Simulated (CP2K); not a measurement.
**C2H8NSSi (SMILES C[C](S)[SiH2]N): AM1**

Aim: the energy change on altering one bond length of C2H8NSSi at AM1, from 2 runs. 

The calculation is run with CP2K 2026.2.

1 further run of the same task is left out (set aside as unsound or not needed).

**1. Starting point**

C2H8NSSi has 13 atoms, charge 0, and is taken as a doublet. As SMILES, `C[C](S)[SiH2]N`. The shape is that of a GFN2-xTB optimisation. This is one conformer, not always the lowest.

Bond lengths: C1–C2 1.487 Å, C2–S3 1.745 Å, C2–Si4 1.869 Å, Si4–N5 1.724 Å, C1–H6 1.094 Å, C1–H7 1.088 Å, C1–H8 1.095 Å, S3–H9 1.339 Å, Si4–H10 1.468 Å, Si4–H11 1.464 Å, N5–H12 1.008 Å, N5–H13 1.008 Å. Some angles: C1–C2–S3 116.6°, C1–C2–Si4 123.8°, S3–C2–Si4 118.6°, C2–Si4–N5 115.1°, C2–C1–H6 111.7°, C2–C1–H7 109.7°, C2–C1–H8 111.5°, C2–S3–H9 97.4°, C2–Si4–H10 112.0°, C2–Si4–H11 106.3°.

**2. A single-point energy at AM1**

job.inp

```
&GLOBAL
 PROJECT job
 RUN_TYPE ENERGY
 PRINT_LEVEL MEDIUM
&END GLOBAL
&FORCE_EVAL
 METHOD QUICKSTEP
 &DFT
  CHARGE 0
  MULTIPLICITY 2
  SPIN_POLARIZED T
  &QS
   METHOD AM1
   EPS_DEFAULT 1.0E-10
   &SE
    &COULOMB
     CUTOFF [angstrom] 50
     RC_RANGE [angstrom] 0
    &END COULOMB
    &EXCHANGE
     CUTOFF [angstrom] 50
     RC_RANGE [angstrom] 0
    &END EXCHANGE
   &END SE
  &END QS
  # isolated system
  &POISSON
   PERIODIC NONE
   POISSON_SOLVER ANALYTIC
  &END POISSON
  &SCF
   SCF_GUESS ATOMIC
   EPS_SCF 1.0E-06
   MAX_SCF 80
   &DIAGONALIZATION
    ALGORITHM STANDARD
   &END DIAGONALIZATION
   &MIXING
    METHOD DIRECT_P_MIXING
    ALPHA 0.4
   &END MIXING
  &END SCF
  &PRINT
   &MOMENTS
    PERIODIC F
    REFERENCE COM
    MAX_MOMENT 1
   &END MOMENTS
   &MO ON
    ENERGIES T
    OCCUPATION_NUMBERS T
    NDIGITS 6
    &EACH
     QS_SCF 0
    &END EACH
    ADD_LAST NUMERIC
   &END MO
   &HIRSHFELD OFF
   &END HIRSHFELD
  &END PRINT
 &END DFT
 # structure
 &SUBSYS
  &CELL
   ABC [angstrom] 20.4 20.6 20.9
   PERIODIC NONE
  &END CELL
  &COORD
   C      8.700700     8.985740    10.802970
   C      9.859340     9.891280    10.583060
   S     10.745640    10.385880    12.003080
   Si    10.584600    10.263150     8.901420
   N     11.482600    11.731460     8.801830
   H      8.009300     9.387890    11.549670
   H      8.161920     8.847020     9.868530
   H      9.022830     8.000190    11.155810
   H      9.878230     9.929960    12.915050
   H     11.546660     9.237230     8.479160
   H      9.450550    10.395640     7.984950
   H     11.002430    12.599810     8.977700
   H     12.390700    11.760340     9.237520
  &END COORD
 &END SUBSYS
&END FORCE_EVAL
```

Launch:

```bash
$ OMP_NUM_THREADS=1 cp2k.psmp -i job.inp -o job.out
```

Output:

```text
CP2K| version string:                                       CP2K version 2026.2
[...]
 GLOBAL| Method name                                                        CP2K
[...]
 GLOBAL| Run type                                                         ENERGY
[...]
                             - Atoms:                                         13
[...]
                             - Spherical basis functions:                     28
[...]
 Number of electrons:                                                         16
[...]
     1 P_Mix/Diag. 0.40E+00    0.0     0.37510239       -23.9425392440 -2.39E+01
[...]
    20 DIIS/Diag.  0.26E-06    0.0     0.00000070       -31.3094875105 -6.04E-12
  *** SCF run converged in    20 steps ***
  Core-core repulsion energy [eV]:                           2169.95257981166196
  Core Hamiltonian energy [eV]:                             -1325.06216636976205
  Two-electron integral energy [eV]:                        -3393.72979288536135
  Electronic energy [eV]:                                   -3021.92706281244273
  Total energy [eV]:                                         -851.97448300078088
  Atomic reference energy [eV]:                               851.32026998354297
  Heat of formation [kcal/mol]:                               -15.08651177156752
[...]
 SE_DIPOLE| Moment [Debye]          1.00208129       0.51197626      -1.25409131
 SE_DIPOLE| Derivative [a.u.]       0.00000000       0.00000000       0.00000000
 ENERGY| Total FORCE_EVAL ( QS ) energy [hartree]            -31.309487510518750
[...]
```

Wall time 0.3 s (1 thread of Arm Neoverse V1, shared host).

**3. The distorted shape**

molecule.inp

```
&GLOBAL
  PROJECT_NAME molecule
  RUN_TYPE ENERGY
  PRINT_LEVEL MEDIUM
&END GLOBAL

&FORCE_EVAL
  METHOD Quickstep
  &DFT
    MULTIPLICITY 2
    UNRESTRICTED_KOHN_SHAM T
    &QS
      METHOD AM1
      EPS_DEFAULT 1.0E-10
      &SE
        &COULOMB
          CUTOFF [angstrom] 50
          RC_RANGE [angstrom] 0
        &END COULOMB
        &EXCHANGE
          CUTOFF [angstrom] 50
          RC_RANGE [angstrom] 0
        &END EXCHANGE
      &END SE
    &END QS
    &POISSON
      PERIODIC NONE
      POISSON_SOLVER ANALYTIC
    &END POISSON
    &SCF
      SCF_GUESS ATOMIC
      EPS_SCF 1.0E-06
      MAX_SCF 80
      &DIAGONALIZATION
        ALGORITHM STANDARD
      &END DIAGONALIZATION
      &MIXING
        METHOD DIRECT_P_MIXING
        ALPHA 0.4
      &END MIXING
    &END SCF
    &PRINT
      &MOMENTS
        PERIODIC F
        REFERENCE COM
        MAX_MOMENT 1
      &END MOMENTS
      &MO ON
        ENERGIES T
        OCCUPATION_NUMBERS T
        NDIGITS 6
        &EACH
          QS_SCF 0
        &END EACH
        ADD_LAST NUMERIC
      &END MO
      &HIRSHFELD OFF
      &END HIRSHFELD
    &END PRINT
  &END DFT
  &SUBSYS
    &CELL
      ABC 20.9 21.5 20.9
      PERIODIC NONE
    &END CELL
    &COORD
      C      8.681310     8.995263    10.802970
      C      9.839950     9.900803    10.583060
      S     10.726250    10.395403    12.003080
      Si    10.565210    10.272673     8.901420
      N     12.001990    12.621937     8.742078
      H      7.989910     9.397413    11.549670
      H      8.142529     8.856543     9.868530
      H      9.003439     8.009713    11.155810
      H      9.858839     9.939483    12.915050
      H     11.527270     9.246753     8.479160
      H      9.431160    10.405163     7.984950
      H     11.521820    13.490287     8.917948
      H     12.910090    12.650817     9.177768
    &END COORD
  &END SUBSYS
&END FORCE_EVAL
```

Launch:

```bash
$ OMP_NUM_THREADS=1 cp2k.psmp molecule.inp > molecule.out
```

Output:

```text
CP2K| version string:                                       CP2K version 2026.2
[...]
 GLOBAL| Method name                                                        CP2K
[...]
 GLOBAL| Run type                                                         ENERGY
[...]
                             - Atoms:                                         13
[...]
                             - Spherical basis functions:                     28
[...]
 Number of electrons:                                                         16
[...]
     1 P_Mix/Diag. 0.40E+00    0.0     0.38913690       -24.0937319261 -2.41E+01
[...]
    30 DIIS/Diag.  0.42E-06    0.0     0.00000061       -31.1701444076 -1.67E-11
  *** SCF run converged in    30 steps ***
  Core-core repulsion energy [eV]:                           2025.51265527053238
  Core Hamiltonian energy [eV]:                             -1313.35352580274298
  Two-electron integral energy [eV]:                        -3120.68378761359281
  Electronic energy [eV]:                                   -2873.69541960953939
  Total energy [eV]:                                         -848.18276433900689
  Atomic reference energy [eV]:                               851.32026998354297
  Heat of formation [kcal/mol]:                                72.35260472116011
[...]
 SE_DIPOLE| Moment [Debye]          1.79962138       1.71651313      -1.82006502
 SE_DIPOLE| Derivative [a.u.]       0.00000000       0.00000000       0.00000000
 ENERGY| Total FORCE_EVAL ( QS ) energy [hartree]            -31.170144407582058
[...]
```

It took 0.32 s on 1 thread of Arm Neoverse V1, shared host.

**4. Outcome**

Level: AM1.

```
                                                          quantity           value
                                         first shape: total energy    -31.30949 Eh
                                        first shape: dipole moment          1.68 D
                   first shape: HOMO energy (highest over α and β)        -8.46 eV
                                    first shape: heat of formation  -15.1 kcal/mol
                                     distorted shape: total energy    -31.17014 Eh
                                    distorted shape: dipole moment          3.08 D
               distorted shape: HOMO energy (highest over α and β)        -8.30 eV
                                distorted shape: heat of formation   72.4 kcal/mol
energy change with the Si4–N5 bond stretched from 1.724 to 2.758 Å        3.792 eV
```

In words: With the Si4–N5 bond stretched from 1.724 to 2.758 Å the energy rises by 3.79 eV (87 kcal/mol). The first shape isn't relaxed at this level, so the change isn't measured from a minimum.
